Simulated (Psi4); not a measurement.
# CH5FGeO (SMILES [CH3][GeH]([OH])[F]), step by step

We compute a structure relaxation (PBE0-D3(BJ)/3-21G), then vibrational wavenumbers of CH5FGeO. 

The calculation is run with Psi4 1.11.

### Step 1. Starting point

CH5FGeO: 9 atoms, total charge 0, spin state singlet. SMILES: `[CH3][GeH]([OH])[F]`. The coordinates come from a PBE0-D4/def2-TZVP relaxation. This is one conformer, not always the lowest. The run starts from this shape.

Bond lengths: C1–Ge2 1.923 Å, Ge2–O3 1.766 Å, Ge2–F4 1.745 Å, C1–H5 1.090 Å, C1–H6 1.091 Å, C1–H7 1.090 Å, Ge2–H8 1.538 Å, O3–H9 0.960 Å. Some angles: C1–Ge2–O3 107.0°, C1–Ge2–F4 108.4°, O3–Ge2–F4 106.8°, C1–Ge2–H8 118.4°, O3–Ge2–H8 111.2°, F4–Ge2–H8 104.4°, Ge2–C1–H5 108.9°, Ge2–C1–H6 110.1°, Ge2–C1–H7 110.2°, Ge2–O3–H9 113.6°.

### Step 2. A structure relaxation at PBE0-D3(BJ)/3-21G (density fitting with def2-universal-jkfit) (run 1)

run_ase.py reads:

```python
import numpy as np
from ase.calculators.psi4 import Psi4
from ase import Atoms
from ase.optimize import BFGS

atoms = Atoms(['C', 'Ge', 'O', 'F', 'H', 'H', 'H', 'H', 'H'], positions=[
    [-0.669000, 0.976900, -0.584200],
    [0.088300, -0.643700, 0.121500],
    [1.270000, -0.170700, 1.345500],
    [0.974400, -1.438600, -1.153800],
    [0.138900, 1.624900, -0.924600],
    [-1.237900, 1.493500, 0.189700],
    [-1.327100, 0.751300, -1.423500],
    [-0.865500, -1.725100, 0.656800],
    [1.716500, -0.914700, 1.755500],
])
calc = Psi4(atoms=atoms, method='pbe0-d3bj2b', basis='3-21G', memory='1600MB', num_threads=1, charge=0, multiplicity=1, label='ch5fgeo')
calc.psi4.set_options({'df_basis_scf': 'def2-universal-jkfit'})
atoms.calc = calc

opt = BFGS(atoms)
done = opt.run(fmax=0.02, steps=60)
print('converged:', done)
for s, p in zip(atoms.symbols, atoms.positions):
    print(f'{s:2s} {p[0]:12.6f} {p[1]:12.6f} {p[2]:12.6f}')
```

Launch:

```bash
$ python run_ase.py
```

ch5fgeo.dat:

```text
[...]
  Running in c1 symmetry.
[...]
  Nuclear repulsion =  319.363179844308661
[...]
  Multiplicity = 1
[...]
  Nalpha       = 30
  Nbeta        = 30
[...]
    Number of basis functions: 60
[...]
   @DF-RKS iter   1: -2281.15169051776456   -3.37313e+00   1.72120e-02 DIIS/ADIIS
[...]
   @DF-RKS iter  11: -2281.58382333549343   -3.63798e-12   2.60067e-09 DIIS
[...]
    Orbital Energies [Eh]
    ---------------------
    Doubly Occupied:
       1A   -396.585244     2A    -49.740486     3A    -44.120835
       4A    -44.120399     5A    -44.119995     6A    -24.594110
       7A    -19.105156     8A    -10.170706     9A     -6.270688
      10A     -4.402469    11A     -4.401077    12A     -4.399737
      13A     -1.208125    14A     -1.179276    15A     -1.167469
      16A     -1.163750    17A     -1.163553    18A     -1.118921
      19A     -0.998557    20A     -0.730813    21A     -0.567145
      22A     -0.480537    23A     -0.438946    24A     -0.420513
      25A     -0.400486    26A     -0.399257    27A     -0.370001
      28A     -0.334602    29A     -0.318295    30A     -0.302389
[...]
  @DF-RKS Final Energy: -2281.58382333549343
   => Energetics <=
    Nuclear Repulsion Energy =            319.3631798443086609
    One-Electron Energy =               -3816.6442597812433632
    Two-Electron Energy =                1294.9359010302280240
    DFT Exchange-Correlation Energy =     -79.2341021293995595
    Empirical Dispersion Energy =          -0.0045422993875060
    VV10 Nonlocal Energy =                  0.0000000000000000
    Total Energy =                      -2281.5838233354938893
[...]
 Multipole Moments:
 ------------------------------------------------------------------------------------
     Multipole            Electronic (a.u.)      Nuclear  (a.u.)        Total (a.u.)
 ------------------------------------------------------------------------------------
 L = 1.  Multiply by 2.5417464519 to convert [e a0] to [Debye]
 Dipole X            :          1.4057215           -1.7977411           -0.3920196
 Dipole Y            :         -5.9053457            5.8752647           -0.0300810
 Dipole Z            :         -0.0401088            0.5044207            0.4643119
 Magnitude           :                                                    0.6084157
[...]
  -Total Gradient:
     Atom            X                  Y                   Z
    ------   -----------------  -----------------  -----------------
       1        0.000187034196    -0.000221268625     0.000127884916
       2        0.000112418730    -0.000069498954    -0.000007469402
       3        0.000065956244    -0.000126541684     0.000109904473
       4       -0.000026634268     0.000014302862    -0.000211338833
       5       -0.000226150884     0.000077843654     0.000089289976
       6        0.000072490889     0.000179296937    -0.000278272517
       7        0.000148333268    -0.000142429425     0.000232305123
       8       -0.000213361764    -0.000033930932     0.000134418059
       9       -0.000217538696     0.000162322762    -0.000103224341
[...]
```

The script printed:

```text
Step     Time          Energy          fmax
BFGS:    0 hh:mm:ss   -62084.983075        1.727886
BFGS:    1 hh:mm:ss   -62085.022209        0.876894
BFGS:    2 hh:mm:ss   -62085.031227        0.308376
BFGS:    3 hh:mm:ss   -62085.035179        0.314421
BFGS:    4 hh:mm:ss   -62085.041867        0.379101
BFGS:    5 hh:mm:ss   -62085.047038        0.214463
BFGS:    6 hh:mm:ss   -62085.049188        0.156849
BFGS:    7 hh:mm:ss   -62085.050888        0.130099
BFGS:    8 hh:mm:ss   -62085.052385        0.133868
BFGS:    9 hh:mm:ss   -62085.053243        0.105351
BFGS:   10 hh:mm:ss   -62085.054095        0.104097
BFGS:   11 hh:mm:ss   -62085.055078        0.112835
BFGS:   12 hh:mm:ss   -62085.056002        0.122110
BFGS:   13 hh:mm:ss   -62085.056621        0.077503
BFGS:   14 hh:mm:ss   -62085.056987        0.053431
BFGS:   15 hh:mm:ss   -62085.057314        0.053527
BFGS:   16 hh:mm:ss   -62085.057621        0.063909
BFGS:   17 hh:mm:ss   -62085.057813        0.042931
BFGS:   18 hh:mm:ss   -62085.057913        0.033543
BFGS:   19 hh:mm:ss   -62085.057983        0.030086
BFGS:   20 hh:mm:ss   -62085.058056        0.034306
BFGS:   21 hh:mm:ss   -62085.058121        0.031194
BFGS:   22 hh:mm:ss   -62085.058164        0.017426
converged: True
C     -0.658630     0.959453    -0.577188
Ge     0.110877    -0.666658     0.089450
O      1.259675    -0.195601     1.306011
F      0.983096    -1.479451    -1.144776
H      0.120774     1.647404    -0.917446
H     -1.227655     1.458729     0.213805
H     -1.336926     0.763878    -1.413130
H     -0.944321    -1.678449     0.613194
H      1.775768    -0.855144     1.818226
```

Run time: 97 s. Hardware: 1 thread of Intel Xeon 6975P-C (Granite Rapids), shared host; peak memory 1.1 GiB.

The path in brief:

```tsv
step	energy from the first frame kept (eV)	largest force (eV/Å)
0	0.0000	1.7279
1	-0.0391	0.8769
2	-0.0482	0.3084
3	-0.0521	0.3144
4	-0.0588	0.3791
5	-0.0640	0.2145
6	-0.0661	0.1568
7	-0.0678	0.1301
8	-0.0693	0.1339
9	-0.0702	0.1054
10	-0.0710	0.1041
11	-0.0720	0.1128
12	-0.0729	0.1221
13	-0.0735	0.0775
14	-0.0739	0.0534
15	-0.0742	0.0535
16	-0.0745	0.0639
17	-0.0747	0.0429
18	-0.0748	0.0335
19	-0.0749	0.0301
20	-0.0750	0.0343
21	-0.0750	0.0312
22	-0.0751	0.0174
```

After the run. Bond lengths: C1–Ge2 1.919 Å, Ge2–O3 1.738 Å, Ge2–F4 1.716 Å, C1–H5 1.094 Å, C1–H6 1.095 Å, C1–H7 1.094 Å, Ge2–H8 1.553 Å, O3–H9 0.982 Å. Some angles: C1–Ge2–O3 106.2°, C1–Ge2–F4 110.8°, O3–Ge2–F4 107.2°, C1–Ge2–H8 113.4°, O3–Ge2–H8 112.9°, F4–Ge2–H8 106.2°, Ge2–C1–H5 110.8°, Ge2–C1–H6 110.1°, Ge2–C1–H7 111.3°, Ge2–O3–H9 122.0°.

### Step 3. Vibrational wavenumbers at PBE0-D3(BJ)/3-21G (density fitting with def2-universal-jkfit) (run 2)

ch5fgeo_ase.py reads:

```python
import numpy as np
from ase.calculators.psi4 import Psi4
from ase import Atoms
from ase.vibrations import Vibrations

mol = Atoms(['C', 'Ge', 'O', 'F', 'H', 'H', 'H', 'H', 'H'], positions=[
    [-0.672570, 0.983060, -0.555878],
    [0.096936, -0.643050, 0.110759],
    [1.245735, -0.171993, 1.327321],
    [0.969155, -1.455843, -1.123467],
    [0.106834, 1.671012, -0.896137],
    [-1.241596, 1.482336, 0.235115],
    [-1.350867, 0.787485, -1.391821],
    [-0.958261, -1.654841, 0.634504],
    [1.761827, -0.831536, 1.839536],
])
calc = Psi4(atoms=mol, method='pbe0-d3bj2b', basis='3-21G', memory='1600MB', num_threads=1, charge=0, multiplicity=1, label='calc', reference='rks')
calc.psi4.set_options({'df_basis_scf': 'def2-universal-jkfit'})
mol.calc = calc

vib = Vibrations(mol, delta=0.01)
vib.run()
vib.summary()
```

Launch:

```bash
$ python ch5fgeo_ase.py
```

calc.dat, shortened:

```text
[...]
  Running in c1 symmetry.
[...]
  Nuclear repulsion =  319.312636142158965
[...]
  Multiplicity = 1
[...]
  Nalpha       = 30
  Nbeta        = 30
[...]
    Number of basis functions: 60
[...]
   @DF-RKS iter   1: -2281.15121180019469   -3.37577e+00   1.72123e-02 DIIS/ADIIS
[...]
   @DF-RKS iter  11: -2281.58379886931880   -1.81899e-12   2.66704e-09 DIIS
[...]
  @DF-RKS Final Energy: -2281.58379886931880
   => Energetics <=
    Nuclear Repulsion Energy =            319.3126361421589650
    One-Electron Energy =               -3816.5535405419459494
    Two-Electron Energy =                1294.8939356279188360
    DFT Exchange-Correlation Energy =     -79.2322889945190241
    Empirical Dispersion Energy =          -0.0045411029318172
    VV10 Nonlocal Energy =                  0.0000000000000000
    Total Energy =                      -2281.5837988693187981
[...]
 Multipole Moments:
 ------------------------------------------------------------------------------------
     Multipole            Electronic (a.u.)      Nuclear  (a.u.)        Total (a.u.)
 ------------------------------------------------------------------------------------
 L = 1.  Multiply by 2.5417464519 to convert [e a0] to [Debye]
 Dipole X            :          1.4045545           -1.7977392           -0.3931847
 Dipole Y            :         -5.9035734            5.8752646           -0.0283088
 Dipole Z            :         -0.0434206            0.5142463            0.4708256
 Magnitude           :                                                    0.6140622
[...]
  -Total Gradient:
     Atom            X                  Y                   Z
    ------   -----------------  -----------------  -----------------
       1        0.000155107891    -0.000257676616     0.000119463216
       2       -0.000087827256     0.000202506629    -0.000183944953
       3       -0.002466883047     0.002629174614    -0.002554106096
       4       -0.000000047204     0.000003024558    -0.000208813131
       5       -0.000220442899     0.000070960665     0.000092183959
       6        0.000069248273     0.000184560724    -0.000277967991
       7        0.000141500235    -0.000128357184     0.000233794895
       8       -0.000181393820    -0.000039500825     0.000142116601
       9        0.002498056599    -0.002820656365     0.002727684378
[...]
```

Standard output:

```text
---------------------
  #    meV     cm^-1
---------------------
  0    2.2i     18.0i
  1    1.9i     15.5i
  2    1.3i     10.8i
  3    0.4i      3.1i
  4    0.2       1.6
  5    0.3       2.6
  6   11.5      92.5
  7   24.1     194.8
  8   27.6     222.9
  9   31.4     253.4
 10   38.8     313.3
 11   80.1     646.3
 12   83.7     675.1
 13   92.0     742.1
 14   96.7     779.9
 15   99.9     806.0
 16  108.0     870.9
 17  111.7     900.5
 18  112.5     907.3
 19  171.7    1384.5
 20  187.8    1515.1
 21  188.2    1517.6
 22  254.1    2049.7
 23  382.9    3088.1
 24  393.3    3171.8
 25  394.3    3180.3
 26  456.3    3680.0
---------------------
Zero-point energy: 1.674 eV
```

Run time: 3.7 min. Hardware: 1 thread of Intel Xeon 6975P-C (Granite Rapids), shared host; peak memory 1.8 GiB.

### Step 4. Results

| quantity | value |
| --- | --- |
| run 1, PBE0-D3(BJ)/3-21G: total energy at the end | -2281.58382 Eh |
| run 1, PBE0-D3(BJ)/3-21G: dipole moment | 1.55 D |
| run 1, PBE0-D3(BJ)/3-21G: HOMO energy | -8.23 eV |
| run 1, PBE0-D3(BJ)/3-21G: LUMO energy | 1.61 eV |
| run 1, PBE0-D3(BJ)/3-21G: HOMO–LUMO gap | 9.84 eV |
| run 1, PBE0-D3(BJ)/3-21G: dispersion energy | -11.93 kJ/mol |

In words: The optimisation (run 1, PBE0-D3(BJ)/3-21G) took 22 steps and changed the energy by -0.075 eV.
